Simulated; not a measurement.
# Ba: which structure is lowest, part 4 of 4

2 trial structures of Ba are relaxed, then compared.

DFT PBEsol, scalar-relativistic, plane waves, PAW.

### Step 7. The relaxation (candidate B)

File input.yaml:

```yaml
crystal:
  lattice:
    - [4.6353335273, 0.0, 0.0]
    - [-2.3176667636, 4.0143165897, 0.0]
    - [0.0, 0.0, 14.9498655146]
  atoms:
    - { symbol: Ba, position: [0.0, 0.0, 0.0] }
    - { symbol: Ba, position: [0.0, 0.0, 0.5] }
    - { symbol: Ba, position: [0.3333333333, 0.6666666667, 0.75] }
    - { symbol: Ba, position: [0.6666666667, 0.3333333333, 0.25] }
basis:
  ecutwfc: 420
kpoints:
  mp_grid: { grid: [12, 12, 4] }
hamiltonian:
  xc: pbesol
scf:
  occupations: { method: gaussian, width: 0.1 }
output:
  forces: true
  stress: true
  eigenvalues: true
relax:
  adjacent_minimum: "off"
  f_tol: 0.01
  max_steps: 80
  cell: { stress_tol: 0.05 }
```

The program printed:

```text
Warning: RAYON_NUM_THREADS=1 ignored (pool sized by the plan → 1); use --threads N
Engine: dft, x86_64-unknown-linux-gnu
Pseudopotentials: kind: paw
Pseudopotential: Ba, paw, valence charge 10, recommended cutoff 420 eV (normal), Ba.paw
Functional definition: PBEsol
  exchange = pbesol_x
  correlation = pbesol_c
Crystal: 4 atoms, lattice volume = 278.183 Å³
Basis set: ecut = 420 eV, 5467 PW (Γ), exchange–correlation on 64×64×200 points (8 copies of the dense FFT grid, shifted against one another)
Bands: 24, of which v1, the nominal top of the filled ones, is band 20 counted from 1 (19 counted from 0)
Symmetry: 24 space group operations
Space group: P63/mmc (ITA 194), of the structure as read, at distance tolerance 6.5e-5 Å
k-points: 57 of 576
Non-local potential: Ba, projectors of the file, l = 0: 3, l = 1: 2, l = 2: 2, l = 3: 2
PAW form: soft (Blöchl's): semilocal exchange-correlation on the pseudo side does not see the compensation charge
PAW frozen core: Ba, regenerated for the run's functional, and the local potential with it (the file was generated under x = pbe(κ = 0.804, μ = 0.2195149727645171), c = pbe(β = 0.06672455060314922))
PAW one-centre angular grid: Ba, 194 points (default); XC on 64 Gauss nodes
Initial density: superposition of atomic densities (neutral atoms: chi_scale 0, normalization atom), corrected by the library's trained network
Initial wavefunctions: pseudopotential atomic-orbital guess
Functional: x = pbesol(κ = 0.804, μ = 0.12345679012345678), c = pbesol(β = 0.046)
SCF iter   1: F=—  HF=-23450.204077 eV  |F-HF|=—  |Δ(HF+E_count)|=         —  Δρ=1.73e-3  dr2=1.03e-2  ethr=1.77e-3  ⟨swp⟩=8.7  Hψ=16031  notcnv=0
automatic band count: the SCF goes on with 28 bands, as 24 were too few: the levels above may hold too much charge
preconditioner: auto → Kerker (q_TF=auto, 1.975 Å⁻¹)  [metal: Δε(μ)=0.010 eV  Ē_g=1.651 eV  σ=0.100 eV  W_gap=0.06  n_scr=38 (ndim 8)  ℏωp=6.3 eV  f_vac=0.000  D(μ)=6.98/eV (n_scr^D=52)]
SCF iter   2: F=—  HF=-23450.204543 eV  |F-HF|=—  |Δ(HF+E_count)|=   4.66e-4  Δρ=1.03e-3  dr2=4.21e-3  ethr=2.57e-5  ⟨swp⟩=2.1  Hψ=2937  notcnv=0  defer=7
SCF iter   3: F=—  HF=-23450.203968 eV  |F-HF|=—  |Δ(HF+E_count)|=   5.75e-4  Δρ=2.26e-4  dr2=3.20e-4  ethr=1.05e-5  ⟨swp⟩=1.3  Hψ=1540  notcnv=0  defer=7
SCF iter   4: F=—  HF=-23450.203915 eV  |F-HF|=—  |Δ(HF+E_count)|=   5.33e-5  Δρ=6.07e-5  dr2=1.56e-5  ethr=8.00e-7  ⟨swp⟩=2.2  Hψ=1861  notcnv=0  defer=7
SCF iter   5: F=—  HF=-23450.203920 eV  |F-HF|=—  |Δ(HF+E_count)|=   5.32e-6  Δρ=1.40e-5  dr2=7.60e-7  ethr=3.89e-8  ⟨swp⟩=2.4  Hψ=2514  notcnv=0  defer=7
SCF iter   6: F=-23450.203920 eV  HF=-23450.203920 eV  |F-HF|=1.42e-8  |Δ(HF+E_count)|=   1.20e-7  Δρ=3.29e-6  dr2=3.00e-8  ethr=2.50e-10  ⟨swp⟩=10.5  Hψ=9103  notcnv=0
SCF 1 converged in 6 iterations: F = -23450.203920 eV  dr2 = 3.00e-8
relax step   1: F+E_penalty+E_count = -23450.20392034 eV  Δ(F+E_penalty+E_count) = +0.000e0 eV  max|allowed force component| = 8.674e-18 eV/Å  Δτ_max = 0.0000 Å  P = -1.176 GPa  Ω = 278.183 Å³  (6 SCF iters, dr2 threshold 1.00e-7 eV, accepted)
Crystal: 4 atoms, lattice volume = 266.850 Å³
Basis set: ecut = 420 eV, 5263 PW (Γ), exchange–correlation on 64×64×200 points (8 copies of the dense FFT grid, shifted against one another)
Bands: 28, of which v1, the nominal top of the filled ones, is band 20 counted from 1 (19 counted from 0)
Initial density: handed on by an earlier stage of this run
Initial wavefunctions: those handed on with the density
iter 1 solved again at ethr=1.52e-6 eV; its pass at ethr=3.10e-3 eV (dr2=6.09e-4 eV) is discarded
SCF iter   1: F=—  HF=-23450.279723 eV  |F-HF|=—  |Δ(HF+E_count)|=         —  Δρ=4.88e-4  dr2=5.68e-4  ethr=1.52e-6  ⟨swp⟩=3.0  Hψ=10871  notcnv=0
preconditioner: auto → Kerker (q_TF=auto, 1.988 Å⁻¹)  [metal: Δε(μ)=0.010 eV  Ē_g=1.673 eV  σ=0.100 eV  W_gap=0.05  n_scr=38 (ndim 8)  ℏωp=6.4 eV  f_vac=0.000  D(μ)=6.87/eV (n_scr^D=52)]
SCF iter   2: F=—  HF=-23450.279752 eV  |F-HF|=—  |Δ(HF+E_count)|=   2.86e-5  Δρ=2.88e-4  dr2=2.06e-4  ethr=1.42e-6  ⟨swp⟩=1.0  Hψ=1596  notcnv=0
SCF iter   3: F=—  HF=-23450.279809 eV  |F-HF|=—  |Δ(HF+E_count)|=   5.71e-5  Δρ=3.22e-5  dr2=3.90e-6  ethr=5.14e-7  ⟨swp⟩=3.0  Hψ=2820  notcnv=0
SCF iter   4: F=-23450.279811 eV  HF=-23450.279811 eV  |F-HF|=5.82e-9  |Δ(HF+E_count)|=   1.40e-6  Δρ=7.85e-6  dr2=2.54e-7  ethr=1.00e-9  ⟨swp⟩=7.8  Hψ=7909  notcnv=0
SCF 2 converged in 4 iterations: F = -23450.279811 eV  dr2 = 2.54e-7
relax step   2: F+E_penalty+E_count = -23450.27981053 eV  Δ(F+E_penalty+E_count) = -7.589e-2 eV  max|allowed force component| = 6.216e-18 eV/Å  Δτ_max = 0.0000 Å  P = -0.943 GPa  Ω = 266.850 Å³  energy of the carried Pulay correction = +6.168e-5 eV  (4 SCF iters, dr2 threshold 4.00e-7 eV, accepted)
Crystal: 4 atoms, lattice volume = 231.606 Å³
Basis set: ecut = 420 eV, 4541 PW (Γ), exchange–correlation on 64×64×200 points (8 copies of the dense FFT grid, shifted against one another)
iter 1 solved again at ethr=2.22e-5 eV; its pass at ethr=3.10e-3 eV (dr2=8.89e-3 eV) is discarded
SCF iter   1: F=—  HF=-23450.384657 eV  |F-HF|=—  |Δ(HF+E_count)|=         —  Δρ=2.00e-3  dr2=9.06e-3  ethr=2.22e-5  ⟨swp⟩=1.8  Hψ=10830  notcnv=0
preconditioner: auto → Kerker (q_TF=auto, 2.036 Å⁻¹)  [metal: Δε(μ)=0.009 eV  Ē_g=1.751 eV  σ=0.100 eV  W_gap=0.05  n_scr=38 (ndim 8)  ℏωp=6.9 eV  f_vac=0.000  D(μ)=6.79/eV (n_scr^D=52)]
SCF iter   2: F=—  HF=-23450.383956 eV  |F-HF|=—  |Δ(HF+E_count)|=   7.01e-4  Δρ=1.17e-3  dr2=3.26e-3  ethr=2.22e-5  ⟨swp⟩=1.0  Hψ=1596  notcnv=0
SCF iter   3: F=—  HF=-23450.383728 eV  |F-HF|=—  |Δ(HF+E_count)|=   2.28e-4  Δρ=1.29e-4  dr2=2.56e-5  ethr=8.14e-6  ⟨swp⟩=2.5  Hψ=2538  notcnv=0
SCF iter   4: F=—  HF=-23450.383758 eV  |F-HF|=—  |Δ(HF+E_count)|=   2.98e-5  Δρ=4.50e-5  dr2=5.72e-6  ethr=6.41e-8  ⟨swp⟩=2.0  Hψ=2794  notcnv=0
SCF iter   5: F=-23450.383758 eV  HF=-23450.383758 eV  |F-HF|=1.20e-8  |Δ(HF+E_count)|=   4.21e-7  Δρ=8.20e-6  dr2=2.92e-7  ethr=1.00e-9  ⟨swp⟩=5.6  Hψ=8333  notcnv=0
SCF 3 converged in 5 iterations: F = -23450.383758 eV  dr2 = 2.92e-7
relax step   3: F+E_penalty+E_count = -23450.38375790 eV  Δ(F+E_penalty+E_count) = -1.039e-1 eV  max|allowed force component| = 1.706e-17 eV/Å  Δτ_max = 0.0000 Å  P = +0.083 GPa  Ω = 231.606 Å³  energy of the carried Pulay correction = +2.711e-4 eV  (5 SCF iters, dr2 threshold 4.00e-7 eV, accepted)
Crystal: 4 atoms, lattice volume = 234.133 Å³
Basis set: ecut = 420 eV, 4613 PW (Γ), exchange–correlation on 64×64×200 points (8 copies of the dense FFT grid, shifted against one another)
iter 1 solved again at ethr=9.35e-8 eV; its pass at ethr=3.10e-3 eV (dr2=3.74e-5 eV) is discarded
SCF iter   1: F=—  HF=-23450.384515 eV  |F-HF|=—  |Δ(HF+E_count)|=         —  Δρ=1.81e-4  dr2=8.62e-5  ethr=9.35e-8  ⟨swp⟩=3.4  Hψ=10551  notcnv=0
eigensolver tolerance schedule calibrated: the retry pair's looser diagonalisation under-reported the residual by θ = 0.57 (0.13/decade); ethr = c·dr2/N_el runs at the constant in force after the calibration composes with the one it found (an armed cap, an earlier calibration), c = 6.4e-2
preconditioner: auto → Kerker (q_TF=auto, 2.032 Å⁻¹)  [metal: Δε(μ)=0.010 eV  Ē_g=1.738 eV  σ=0.100 eV  W_gap=0.05  n_scr=38 (ndim 8)  ℏωp=6.9 eV  f_vac=0.000  D(μ)=6.81/eV (n_scr^D=52)]
SCF iter   2: F=—  HF=-23450.384511 eV  |F-HF|=—  |Δ(HF+E_count)|=   4.15e-6  Δρ=1.03e-4  dr2=2.94e-5  ethr=9.35e-8  ⟨swp⟩=2.6  Hψ=2613  notcnv=0
SCF iter   3: F=—  HF=-23450.384519 eV  |F-HF|=—  |Δ(HF+E_count)|=   8.00e-6  Δρ=1.01e-5  dr2=2.05e-7  ethr=4.70e-8  ⟨swp⟩=2.0  Hψ=2688  notcnv=0
SCF iter   4: F=-23450.384519 eV  HF=-23450.384519 eV  |F-HF|=1.76e-9  |Δ(HF+E_count)|=   8.05e-8  Δρ=1.71e-6  dr2=8.61e-9  ethr=5.17e-11  ⟨swp⟩=6.8  Hψ=7361  notcnv=0
SCF 4 converged in 4 iterations: F = -23450.384519 eV  dr2 = 8.61e-9
relax step   4: F+E_penalty+E_count = -23450.38451860 eV  Δ(F+E_penalty+E_count) = -7.607e-4 eV  max|allowed force component| = 5.493e-18 eV/Å  Δτ_max = 0.0000 Å  P = -0.007 GPa  Ω = 234.133 Å³  energy of the carried Pulay correction = +2.551e-4 eV  (4 SCF iters, dr2 threshold 3.24e-8 eV, accepted)
Basis set: ecut = 420 eV, 4613 PW (Γ), exchange–correlation on 60×60×192 points (8 copies of the dense FFT grid, shifted against one another)
Initial wavefunctions: pseudopotential atomic-orbital guess (no wavefunctions were taken with the density)
iter 1 solved again at ethr=1.06e-7 eV; its pass at ethr=3.10e-3 eV (dr2=4.23e-5 eV) is discarded
SCF iter   1: F=—  HF=-23450.384199 eV  |F-HF|=—  |Δ(HF+E_count)|=         —  Δρ=2.47e-5  dr2=1.37e-7  ethr=1.06e-7  ⟨swp⟩=3.9  Hψ=13946  notcnv=0
preconditioner: auto → Kerker (q_TF=auto, 2.032 Å⁻¹)  [metal: Δε(μ)=0.010 eV  Ē_g=1.739 eV  σ=0.100 eV  W_gap=0.06  n_scr=38 (ndim 8)  ℏωp=6.9 eV  f_vac=0.000  D(μ)=6.80/eV (n_scr^D=52)]
SCF iter   2: F=—  HF=-23450.384329 eV  |F-HF|=—  |Δ(HF+E_count)|=   1.31e-4  Δρ=1.29e-5  dr2=3.90e-8  ethr=3.42e-10  ⟨swp⟩=2.1  Hψ=2741  notcnv=0
SCF iter   3: F=—  HF=-23450.384329 eV  |F-HF|=—  |Δ(HF+E_count)|=   1.48e-7  Δρ=4.23e-7  dr2=4.49e-10  ethr=9.74e-11  ⟨swp⟩=2.0  Hψ=2612  notcnv=0
SCF iter   4: F=—  HF=-23450.384329 eV  |F-HF|=—  |Δ(HF+E_count)|=  6.18e-11  Δρ=1.29e-7  dr2=7.35e-11  ethr=1.00e-12  ⟨swp⟩=6.4  Hψ=7045  notcnv=0
SCF iter   5: F=-23450.384329 eV  HF=-23450.384329 eV  |F-HF|=7.28e-12  |Δ(HF+E_count)|=    0.00e0  Δρ=2.97e-8  dr2=2.08e-12  ethr=1.00e-12  ⟨swp⟩=4.0  Hψ=4800  notcnv=0
SCF 5 converged in 5 iterations: F = -23450.384329 eV  dr2 = 2.08e-12
relax step   5: F+E_penalty+E_count = -23450.38432943 eV  Δ(F+E_penalty+E_count) = +1.892e-4 eV  max|allowed force component| = 6.650e-18 eV/Å  Δτ_max = 0.0000 Å  P = -0.008 GPa  Ω = 234.133 Å³  stress off target by 2.67e-2 GPa  SCF on the basis re-selected at this cell (its energy is not comparable with the rows above)  (5 SCF iters)
basis re-selected at this cell: Δ(F+E_penalty+E_count) = +1.892e-4 eV, ΔP = -0.000 GPa vs the last step (what re-selecting the basis moved, of the pressure what is left beyond the Pulay correction that the steps carried, after the strain that the cell walked since its last selection, with what the two solves' SCF thresholds leave and, on support functions, any second-order correction that the steps lacked; it is no measure of the basis error at this ecutwfc). The dense FFT grid was sized anew with the basis: this SCF ran on 30×30×96 points, the steps before it on 32×32×100, so part of this shift can come from that change (see relax.cell in the input reference). This SCF's stress stands 2.67e-2 GPa from its target on what of the cell is left free (relax.cell.stress_tol is 5.00e-2 GPa) and its largest allowed force component is 6.65e-18 eV/Å (relax.f_tol is 1.00e-2 eV/Å): within both
SCF converged after 5 iterations
Free energy (F): -23450.384329 eV
Harris-Foulkes:  -23450.384329 eV  (|F-HF|=7.28e-12)
Internal energy: -23450.350322 eV  (E = F + TS)
E sigma→0 (E₀):  -23450.367325 eV
Entropy (-TS):   -0.034008 eV (-8.502 meV/atom)
Fermi energy:    6.329485 eV
--- Per-component energies (eV) ---
  E_band       = -315.747682
  E_kinetic    = 667.564566
  E_local      = -1439.245780  (includes V_loc(G=0)·N_el)
  E_nonlocal   = 234.296492
  E_hartree    = 451.958972
  E_xc         = -661.139377
  E_vxc        = -534.256190  (∫ρ·V_xc dr)
  E_paw        = -20562.102065  (= ΣΔE_a)
  E_vpaw       = -148.024686  (= ΣTr[D̂ρ^β])
  E_aug_tail   = -0.000008  (compensation charges beyond the density's cutoff)
  E_ewald      = -2142.288854
  E_core_change = 0.605733  (= ΣΔE_core)
  E_smearing   = -0.034008  (= −TS)
  E_closure    = 0.000000  (closes the sum)
  Σ components = -23450.384329   (vs F -23450.384329, Δ=0.00e0)
--- Forces (eV/Å), atoms counted from 1 ---
  atom   1  Ba     0.00000000    -0.00000000     0.00000000
  atom   2  Ba    -0.00000000     0.00000000     0.00000000
  atom   3  Ba     0.00000000     0.00000000     0.00000000
  atom   4  Ba    -0.00000000    -0.00000000    -0.00000000
  max |Σ_I F_I| component: 3.47e-18 eV/Å
--- Stress (GPa, compression-positive) ---
        0.002060       0.000000       0.000000
        0.000000       0.002060      -0.000000
        0.000000      -0.000000      -0.026715
  P = ⅓ Tr σ = -0.0075 GPa (-0.075 kbar)
--- Band table (eV; the first three rows and the last of 57) ---
  k-point 0: bands = ["-22.4191", "-22.3968", "-22.3841", "-22.3615", "-7.8917", "-7.6130", "-7.6040", "-7.3815", "-7.3815", "-7.3496", "-7.3496", "-7.3350", "-7.3350", "-7.3026", "-7.3026", "-7.2997", "3.4922", "4.5123", "4.5230", "5.3161", "7.3320", "7.3701", "7.6070", "8.0289", "8.0289", "8.0886", "8.0886", "8.1547"]
  k-point 1: bands = ["-22.4171", "-22.4029", "-22.3780", "-22.3636", "-7.8709", "-7.7197", "-7.4937", "-7.3786", "-7.3786", "-7.3588", "-7.3588", "-7.3258", "-7.3258", "-7.3243", "-7.3055", "-7.3055", "3.5690", "4.1237", "4.8901", "5.2821", "7.2660", "7.5173", "7.5631", "8.0552", "8.0552", "8.0599", "8.1102", "8.1102"]
  k-point 2: bands = ["-22.4112", "-22.4112", "-22.3695", "-22.3695", "-7.8111", "-7.8111", "-7.3932", "-7.3932", "-7.3705", "-7.3705", "-7.3705", "-7.3705", "-7.3138", "-7.3138", "-7.3138", "-7.3138", "3.7895", "3.7895", "5.1537", "5.1537", "7.3462", "7.3462", "7.8284", "7.8284", "8.1120", "8.1120", "8.1120", "8.1120"]
  k-point 56: bands = ["-22.3552", "-22.3552", "-22.3426", "-22.3426", "-7.7583", "-7.7583", "-7.7255", "-7.7255", "-7.6650", "-7.6650", "-7.6247", "-7.6247", "-7.4545", "-7.4545", "-7.4451", "-7.4451", "6.2439", "6.2439", "6.4565", "6.4565", "6.5439", "6.5439", "6.6137", "6.6137", "7.3863", "7.3863", "7.3884", "7.3884"]
--- Relaxed structure (4 steps of the walk, 4 accepted, 1 SCFs on fresh bases) ---
  F+E_penalty+E_count = -23450.38432943 eV   max|allowed force component| = 6.650e-18 eV/Å   (the final SCF, on the basis selected at the relaxed cell)
  cell:  # Å, volume = 234.1334 Å³
    - [4.360686944107287, -2.7157120185999666e-11, -4.740857779883179e-33]
    - [-2.1803434720301245, 3.7764656715616214, 3.949545533415286e-33]
    - [-1.4702117362195643e-32, 8.233185722829558e-33, 14.217488756267807]
  atoms:
    - { symbol: Ba, position: [1.061748770198351e-34, -3.023521123010014e-35, -1.207742853004081e-35] }
    - { symbol: Ba, position: [7.057274469780428e-35, -6.421858914273209e-35, 0.5] }
    - { symbol: Ba, position: [0.3333333333333333, 0.6666666666666669, 0.7500000000000001] }
    - { symbol: Ba, position: [0.6666666666666667, 0.3333333333333333, 0.25] }
```

It took 82 s on 1 thread of an x86-64 CPU, shared host; peak memory 0.81 GiB.

Step by step:

```csv
step,E - E(step 1) (eV/cell),largest force component (eV/Å),pressure (GPa),volume (Å³)
1,0.0000,0.0000,-1.18,278.18
2,-0.0759,0.0000,-0.94,266.85
3,-0.1798,0.0000,0.08,231.61
4,-0.1806,0.0000,-0.01,234.13
5,-0.1804,0.0000,-0.01,234.13
```

Step 1 is the start. Step 5 repeats the geometry before it on a plane-wave basis chosen anew for that cell, so its energy need not be comparable with the rows above.

|  | before | after | change |
| --- | --- | --- | --- |
| a (Å) | 4.635 | 4.361 | -5.9 % |
| b (Å) | 4.635 | 4.361 | -5.9 % |
| c (Å) | 14.950 | 14.217 | -4.9 % |
| volume (Å³/atom) | 69.55 | 58.53 | -15.8 % |
| shortest distance (Å) | 4.597 | 4.356 | -5.2 % |
| space group (0.01 Å) | P6_3/mmc | P6_3/mmc | same |

Forces and stress were held to the start's 24 operations: a distortion of lower symmetry was not tested.

### Step 8. Relaxation repeated from the new cell (candidate B)

input.yaml, as its differences from that of step 7:

```diff
@@ -2,5 +2,5 @@
   lattice:
-    - [4.6353335273, 0.0, 0.0]
-    - [-2.3176667636, 4.0143165897, 0.0]
-    - [0.0, 0.0, 14.9498655146]
+    - [4.3606869441, 0.0, 0.0]
+    - [-2.180343472, 3.7764656716, 0.0]
+    - [0.0, 0.0, 14.2174887563]
   atoms:
```

The program printed (excerpt; [...] marks lines left out):

```text
Warning: RAYON_NUM_THREADS=1 ignored (pool sized by the plan → 1); use --threads N
[...]
Pseudopotentials: kind: paw
Pseudopotential: Ba, paw, valence charge 10, recommended cutoff 420 eV (normal), Ba.paw
Functional definition: PBEsol
[...]
Crystal: 4 atoms, lattice volume = 234.133 Å³
Basis set: ecut = 420 eV, 4613 PW (Γ), exchange–correlation on 60×60×192 points (8 copies of the dense FFT grid, shifted against one another)
[...]
  cell:  # Å, volume = 234.1334 Å³
    - [4.360686944133641, -2.8867413362803587e-11, 0.0]
    - [-2.1803434720418204, 3.7764656715852998, 0.0]
    - [0.0, 0.0, 14.2174887563]
  atoms:
    - { symbol: Ba, position: [0.0, 0.0, 0.0] }
    - { symbol: Ba, position: [0.0, 0.0, 0.5000000000000001] }
    - { symbol: Ba, position: [0.33333333333333337, 0.6666666666666667, 0.7500000000000002] }
    - { symbol: Ba, position: [0.6666666666666667, 0.3333333333333333, 0.25000000000000006] }
```

Wall time 27 s (1 thread of an x86-64 CPU, shared host); peak memory 0.72 GiB.

Step by step:

| step | E - E(step 1) (eV/cell) | largest force component (eV/Å) | pressure (GPa) | volume (Å³) |
| --- | --- | --- | --- | --- |
| 1 | 0.0000 | 0.0000 | -0.01 | 234.13 |
| 2 | 0.0000 | 0.0000 | -0.01 | 234.13 |

Step 1 is the start. Step 2 repeats the geometry before it on a plane-wave basis chosen anew for that cell, so its energy need not be comparable with the rows above.

|  | before | after | change |
| --- | --- | --- | --- |
| a (Å) | 4.361 | 4.361 | 0.0 % |
| b (Å) | 4.361 | 4.361 | 0.0 % |
| c (Å) | 14.217 | 14.217 | 0.0 % |
| volume (Å³/atom) | 58.53 | 58.53 | 0.0 % |
| shortest distance (Å) | 4.356 | 4.356 | 0.0 % |
| space group (0.01 Å) | P6_3/mmc | P6_3/mmc | same |

The run keeps the 24 symmetry operations of the start, so it could not have lowered the symmetry.

### Step 9. What came out

The summary covers parts 1 to 4. Changes of volume or cell count from the first structure of part 1.

```
candidate                                 start  space group at the end  atoms  volume (Å³/atom)  energy above the lowest (meV/atom)  gap on the mesh (eV)
        B         dhcp type (P6_3/mmc, No. 194)                P6_3/mmc      4             58.53                                 0.0                  0.00
        A  black phosphorus type (Cmce, No. 64)                    Fmmm      2             57.73                                90.6                  0.00
```

The lowest is B, in P6_3/mmc; A follows 91 meV/atom higher. The ranking holds among these candidates alone. Candidate A ended in another space group than at the start: Cmce to Fmmm.
